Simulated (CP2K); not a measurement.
**CH4BrSi (SMILES C[SiH]Br): a chain of runs**

Aim: a geometry optimisation (doublet CH4BrSi, GFN2-xTB), then energy and gradient (singlet CH4BrSi+, GFN2-xTB), then a geometry optimisation (singlet CH4BrSi+, GFN2-xTB), then energy and gradient (doublet CH4BrSi, GFN2-xTB) of CH4BrSi and its partners. 

The results are computed with CP2K 2026.2.

## (1) The molecule

CH4BrSi: 7 atoms, total charge 0, spin state doublet. SMILES: `C[SiH]Br`. The shape comes from GFN2-xTB, which is rough for such elements, and wasn't checked as a minimum. The run starts from this shape.

Bond lengths: C1–Si2 1.894 Å, Si2–Br3 2.251 Å, C1–H4 1.086 Å, C1–H5 1.089 Å, C1–H6 1.087 Å, Si2–H7 1.459 Å. Angles: C1–Si2–Br3 108.3°, C1–Si2–H7 114.4°, Br3–Si2–H7 104.7°, Si2–C1–H4 111.0°, Si2–C1–H5 110.3°, Si2–C1–H6 111.6°, H4–C1–H5 108.0°, H4–C1–H6 108.1°, H5–C1–H6 107.7°.

## (2) A structure relaxation at GFN2-xTB (run 1)

The input, molecule.xyz:

```xyz
7

C     -0.666930     0.455750    -0.345980
Si     1.044680    -0.321390    -0.110590
Br     0.775720    -2.368000     0.787580
H     -0.586900     1.456480    -0.759970
H     -1.183330     0.527230     0.610410
H     -1.287240    -0.136670    -1.013810
H      1.903990     0.386610     0.832350
```

The input, mol.inp:

```
&GLOBAL
  PROJECT_NAME mol
  RUN_TYPE GEO_OPT
  PRINT_LEVEL LOW
&END GLOBAL

&FORCE_EVAL
  METHOD QUICKSTEP
  &DFT
    CHARGE 0
    MULTIPLICITY 2
    UKS T
    &QS
      METHOD XTB
      EPS_DEFAULT 1.0E-10
      &XTB
        GFN_TYPE TBLITE
        &TBLITE
          METHOD GFN2
        &END TBLITE
        CHECK_ATOMIC_CHARGES F
      &END XTB
    &END QS
    &POISSON
      PERIODIC NONE
      POISSON_SOLVER ANALYTIC
    &END POISSON
    &SCF
      SCF_GUESS ATOMIC
      EPS_SCF 1.0E-06
      MAX_SCF 150
      ADDED_MOS 8
      &DIAGONALIZATION
        ALGORITHM STANDARD
      &END DIAGONALIZATION
      &MIXING
        METHOD DIRECT_P_MIXING
        ALPHA 0.4
      &END MIXING
      &SMEAR ON
        METHOD FERMI_DIRAC
        ELECTRONIC_TEMPERATURE [K] 300
      &END SMEAR
    &END SCF
    &PRINT
      &MOMENTS
        PERIODIC F
        REFERENCE COM
        MAX_MOMENT 1
      &END MOMENTS
      &MULLIKEN OFF
      &END MULLIKEN
      &HIRSHFELD OFF
      &END HIRSHFELD
    &END PRINT
  &END DFT
  &SUBSYS
    &CELL
      ABC [angstrom] 19.2 19.8 17.8
      PERIODIC NONE
    &END CELL
    &TOPOLOGY
      COORD_FILE_NAME molecule.xyz
      COORD_FILE_FORMAT XYZ
      &CENTER_COORDINATES
      &END CENTER_COORDINATES
    &END TOPOLOGY
  &END SUBSYS
&END FORCE_EVAL

&MOTION
  &GEO_OPT
    OPTIMIZER LBFGS
    MAX_ITER 100
    MAX_FORCE 4.5E-04
    RMS_FORCE 3.0E-04
  &END GEO_OPT
  &PRINT
    &TRAJECTORY
      &EACH
        GEO_OPT 1
      &END EACH
    &END TRAJECTORY
    &FORCES ON
      &EACH
        GEO_OPT 1
      &END EACH
    &END FORCES
    &RESTART OFF
    &END RESTART
    &RESTART_HISTORY OFF
    &END RESTART_HISTORY
  &END PRINT
&END MOTION
```

Command:

```
$ OMP_NUM_THREADS=1 cp2k.psmp -i mol.inp > mol.out 2>&1
```

The program printed:

```text
CP2K| version string:                                       CP2K version 2026.2
 CP2K| Input file name                                                   mol.inp

[... 196 lines left out ...]
 TB_DIPOLE| Dipole type                                             non-periodic
[... 118 lines left out ...]
  Step     Update method      Time    Convergence         Total energy    Change
[... 103 lines left out ...]
  Self-consistent dispersion energy:                           -0.00402788942991
[... 92 lines left out ...]
  Total energy (extrapolated to T->0):                         -9.97861301917257
[... 91 lines left out ...]
 TB_DIPOLE| Derivative [a.u.]       0.00000000       0.00000000       0.00000000
[... 87 lines left out ...]
 TB_DIPOLE| Derivative [a.u.]       0.00000000       0.00000000       0.00000000
[... 29 lines left out ...]
 -------------------------------------------------------------------------------
```

Wall time 0.86 s (1 thread of Arm Neoverse N1, shared host); peak memory 0.14 GiB.

The path in brief:

```csv
step,energy from the first frame kept (eV),largest force (eV/Å)
1,0.0000,0.0411
2,-0.0001,0.0266
3,-0.0002,0.0432
4,-0.0002,0.0183
5,-0.0002,0.0193
6,-0.0002,0.0193
```

After the run. Bond lengths: C1–Si2 1.893 Å, Si2–Br3 2.250 Å, C1–H4 1.086 Å, C1–H5 1.089 Å, C1–H6 1.087 Å, Si2–H7 1.456 Å. Angles: C1–Si2–Br3 108.5°, C1–Si2–H7 114.9°, Br3–Si2–H7 105.1°, Si2–C1–H4 111.0°, Si2–C1–H5 110.1°, Si2–C1–H6 111.7°, H4–C1–H5 108.0°, H4–C1–H6 108.1°, H5–C1–H6 107.8°.

## (3) The singlet cation: energy and gradient at GFN2-xTB (run 2)

The input, molecule.xyz:

```xyz
7

C      8.623554    10.811602     8.644780
Si    10.332910    10.036151     8.888450
Br    10.067068     7.985348     9.775651
H      8.705378    11.811865     8.230134
H      8.106262    10.883904     9.600214
H      8.005155    10.217829     7.976188
H     11.201038    10.743630     9.819684
```

The input, gas.inp:

```
&GLOBAL
  PROJECT gas
  RUN_TYPE ENERGY_FORCE
  PRINT_LEVEL MEDIUM
&END GLOBAL

&FORCE_EVAL
  METHOD QS
  &DFT
    CHARGE 1
    MULTIPLICITY 1
    &QS
      METHOD XTB
      EPS_DEFAULT 1.0E-10
      &XTB
        GFN_TYPE TBLITE
        &TBLITE
          METHOD GFN2
        &END TBLITE
        CHECK_ATOMIC_CHARGES F
      &END XTB
    &END QS
    &POISSON
      PERIODIC NONE
      POISSON_SOLVER ANALYTIC
    &END POISSON
    &SCF
      SCF_GUESS ATOMIC
      EPS_SCF 1.0E-06
      MAX_SCF 150
      ADDED_MOS 8
      &DIAGONALIZATION
        ALGORITHM STANDARD
      &END DIAGONALIZATION
      &MIXING
        METHOD DIRECT_P_MIXING
        ALPHA 0.4
      &END MIXING
      &SMEAR ON
        METHOD FERMI_DIRAC
        ELECTRONIC_TEMPERATURE [K] 300
      &END SMEAR
    &END SCF
    &PRINT
      &MOMENTS
        PERIODIC F
        REFERENCE COM
        MAX_MOMENT 1
      &END MOMENTS
      &MO ON
        ENERGIES T
        OCCUPATION_NUMBERS T
        NDIGITS 6
        &EACH
          QS_SCF 0
        &END EACH
        ADD_LAST NUMERIC
      &END MO
      &HIRSHFELD OFF
      &END HIRSHFELD
    &END PRINT
  &END DFT
  &SUBSYS
    &CELL
      ABC [angstrom] 19.2 19.8 17.8
      PERIODIC NONE
    &END CELL
    &TOPOLOGY
      COORD_FILE_NAME molecule.xyz
      COORD_FILE_FORMAT XYZ
      &CENTER_COORDINATES
      &END CENTER_COORDINATES
    &END TOPOLOGY
  &END SUBSYS
  &PRINT
    &FORCES ON
    &END FORCES
  &END PRINT
&END FORCE_EVAL
```

Command:

```
$ OMP_NUM_THREADS=1 cp2k.psmp gas.inp > gas.out
```

The program printed:

```text
CP2K| version string:                                       CP2K version 2026.2
 CP2K| Input file name                                                   gas.inp

[... 63 lines left out ...]
 xTB| tblite SCC mixer weight factor:                                  1.000E-02
[... 170 lines left out ...]
  Repulsive potential energy:                                   0.08000410885364
[... 4 lines left out ...]
  Electronic entropic energy:                                  -0.00000000000000
[... 17 lines left out ...]
 TB_DIPOLE| Dipole type                                             non-periodic
[... 3 lines left out ...]
 TB_DIPOLE| Derivative [a.u.]       0.00000000       0.00000000       0.00000000
[... 55 lines left out ...]
 -------------------------------------------------------------------------------
```

Wall time 0.44 s (1 thread of Arm Neoverse N1, shared host); peak memory 0.14 GiB.

## (4) The singlet cation: a structure relaxation at GFN2-xTB (run 3)

molecule.xyz is that of step 3.

The input, molecule.inp:

```
&force_eval
 method Quickstep
 &dft
  charge 1
  multiplicity 1
  # Quickstep
  &qs
   method XTB
   eps_default 1.0E-10
   &xtb
    gfn_type TBLITE
    &tblite
     method GFN2
    &end tblite
    check_atomic_charges F
   &end xtb
  &end qs
  # no periodic images
  &poisson
   periodic NONE
   poisson_solver ANALYTIC
  &end poisson
  # self-consistent field
  &scf
   scf_guess ATOMIC
   eps_scf 1.0E-06
   max_scf 150
   added_mos 8
   &diagonalization
    algorithm STANDARD
   &end diagonalization
   &mixing
    method DIRECT_P_MIXING
    alpha 0.4
   &end mixing
   &smear ON
    method FERMI_DIRAC
    electronic_temperature [K] 300
   &end smear
  &end scf
  &print
   &moments
    periodic F
    reference COM
    max_moment 1
   &end moments
   &mulliken OFF
   &end mulliken
   &hirshfeld OFF
   &end hirshfeld
  &end print
 &end dft
 # atoms, cell and kinds
 &subsys
  &cell
   abc [angstrom] 19.2 19.8 17.8
   periodic NONE
  &end cell
  &topology
   coord_file_name molecule.xyz
   coord_file_format XYZ
   &center_coordinates
   &end center_coordinates
  &end topology
 &end subsys
&end force_eval
# ionic moves
&motion
 &geo_opt
  optimizer LBFGS
  max_iter 100
  max_force 4.5E-04
  rms_force 3.0E-04
 &end geo_opt
 # extra output
 &print
  &trajectory
   &each
    geo_opt 1
   &end each
  &end trajectory
  &forces ON
   &each
    geo_opt 1
   &end each
  &end forces
  &restart OFF
  &end restart
  &restart_history OFF
  &end restart_history
 &end print
&end motion
&global
 project molecule
 run_type GEO_OPT
 print_level LOW
&end global
```

Command:

```
$ OMP_NUM_THREADS=1 cp2k.psmp molecule.inp > molecule.out
```

The program printed:

```text
CP2K| version string:                                       CP2K version 2026.2
 CP2K| Input file name                                              molecule.inp

[... 292 lines left out ...]
  Step     Update method      Time    Convergence         Total energy    Change
[... 196 lines left out ...]
 TB_DIPOLE| Moment [Debye]         -1.12135970       6.97484064      -1.66029089
[... 231 lines left out ...]
  Repulsive potential energy:                                   0.08200046737305
[... 193 lines left out ...]
 OPT| Convergence limit for maximum step size                       0.0030000000
[... 213 lines left out ...]
  Non-self consistent dispersion energy:                        0.00000120313047
[... 168 lines left out ...]
 TB_DIPOLE| Derivative [a.u.]       0.00000000       0.00000000       0.00000000
[... 29 lines left out ...]
 -------------------------------------------------------------------------------
```

Wall time 1.1 s (1 thread of Arm Neoverse N1, shared host); peak memory 0.14 GiB.

Steps, from the record of the run:

```csv
step,energy from the first frame kept (eV),largest force (eV/Å)
1,0.0000,1.5318
2,-0.1737,1.1640
3,-0.2533,0.9080
4,-0.2892,0.6335
5,-0.3318,0.5558
6,-0.3632,0.7485
7,-0.3868,0.2591
8,-0.4019,0.2300
9,-0.4069,0.1967
10,-0.4075,0.2601
11,-0.4085,0.1061
12,-0.4087,0.0226
13,-0.4087,0.0228
14,-0.4087,0.0228
```

After the run. Bond lengths: C1–Si2 1.867 Å, Si2–Br3 2.166 Å, C1–H4 1.093 Å, C1–H5 1.094 Å, C1–H6 1.096 Å, Si2–H7 1.447 Å. Angles: C1–Si2–Br3 118.6°, C1–Si2–H7 127.5°, Br3–Si2–H7 113.9°, Si2–C1–H4 112.7°, Si2–C1–H5 111.2°, Si2–C1–H6 110.8°, H4–C1–H5 107.1°, H4–C1–H6 108.0°, H5–C1–H6 106.8°.

## (5) Energy and forces at GFN2-xTB (run 4)

The input, molecule.xyz:

```xyz
7

C      8.577860    10.836449     8.690601
Si    10.154715    10.051292     9.310140
Br    10.184597     7.910743     9.641817
H      8.749562    11.803137     8.209493
H      7.872004    11.005296     9.509778
H      8.075597    10.182818     7.968060
H     11.405356    10.710349     9.619661
```

The input, calc.inp:

```
&global
  project_name calc
  run_type ENERGY_FORCE
  print_level MEDIUM
&end

&force_eval
  method Quickstep
  &dft
    multiplicity 2
    lsd T
    &qs
      method XTB
      eps_default 1.0E-10
      &xtb
        gfn_type TBLITE
        &tblite
          method GFN2
        &end
        check_atomic_charges F
      &end
    &end
    ! isolated system
    &poisson
      periodic NONE
      poisson_solver ANALYTIC
    &end
    ! SCF settings
    &scf
      scf_guess ATOMIC
      eps_scf 1.0E-06
      max_scf 150
      added_mos 8
      &diagonalization
        algorithm STANDARD
      &end
      &mixing
        method DIRECT_P_MIXING
        alpha 0.4
      &end
      &smear ON
        method FERMI_DIRAC
        electronic_temperature [K] 300
      &end
    &end
    &print
      &moments
        periodic F
        reference COM
        max_moment 1
      &end
      &mo ON
        energies T
        occupation_numbers T
        ndigits 6
        &each
          qs_scf 0
        &end
        add_last NUMERIC
      &end
      &hirshfeld OFF
      &end
    &end
  &end
  &subsys
    &cell
      abc 19.5 19.9 17.7
      periodic NONE
    &end
    &topology
      coord_file_name molecule.xyz
      coord_file_format XYZ
      &center_coordinates
      &end
    &end
  &end
  ! extra output
  &print
    &forces ON
    &end
  &end
&end
```

Command:

```
$ OMP_NUM_THREADS=1 cp2k.psmp -i calc.inp -o calc.out
```

The program printed:

```text
CP2K| version string:                                       CP2K version 2026.2
 CP2K| Input file name                                                  calc.inp

[... 63 lines left out ...]
 xTB| tblite SCC mixer weight factor:                                  1.000E-02
[... 169 lines left out ...]
  Repulsive potential energy:                                   0.08568548163673
[... 4 lines left out ...]
  Electronic entropic energy:                                  -0.00000000669824
[... 17 lines left out ...]
 TB_DIPOLE| Dipole type                                             non-periodic
[... 3 lines left out ...]
 TB_DIPOLE| Derivative [a.u.]       0.00000000       0.00000000       0.00000000
[... 65 lines left out ...]
 -------------------------------------------------------------------------------
```

It took 0.46 s on 1 thread of Arm Neoverse N1, shared host; peak memory 0.14 GiB.

## (6) Summary of results

| quantity | value |
| --- | --- |
| run 1, GFN2-xTB: total energy at the end | -9.97861 Eh |
| run 1, GFN2-xTB: dipole moment (from atomic charges alone) | 2.55 D |
| singlet cation, run 2: total energy | -9.54473 Eh |
| singlet cation, run 2: HOMO energy | -17.00 eV |
| singlet cation, run 2: LUMO energy | -14.80 eV |
| singlet cation, run 2: HOMO–LUMO gap | 2.21 eV |
| singlet cation, run 2: largest force on an atom | 2.701 eV/Å |
| singlet cation, run 3: total energy at the end | -9.57155 Eh |
| run 4, GFN2-xTB: total energy | -9.96315 Eh |
| run 4, GFN2-xTB: dipole moment (from atomic charges alone) | 1.80 D |
| run 4, GFN2-xTB: HOMO energy (highest over α and β) | -7.71 eV |
| run 4, GFN2-xTB: LUMO energy (lowest over α and β) | -6.92 eV |
| run 4, GFN2-xTB: largest force on an atom | 1.474 eV/Å |
| adiabatic ionisation energy (to the singlet cation, no zero-point term) | 11.077 eV |

In words: xTB total energies overstate such differences by several eV unless an empirical shift is taken off; none is applied here. The largest force (run 4, GFN2-xTB) is 1.47 eV/Å: the shape isn't a stationary point for this species at this level. The adiabatic ionisation energy (to the singlet cation, no zero-point term) is 11.08 eV (255 kcal/mol). The optimisation (run 1, GFN2-xTB) took 5 steps and changed the energy by -0.000 eV. Mulliken charges (singlet cation, run 2) run from -0.21 on C1 to +0.62 on Si2. The optimisation (singlet cation, run 3) took 13 steps and changed the energy by -0.730 eV.
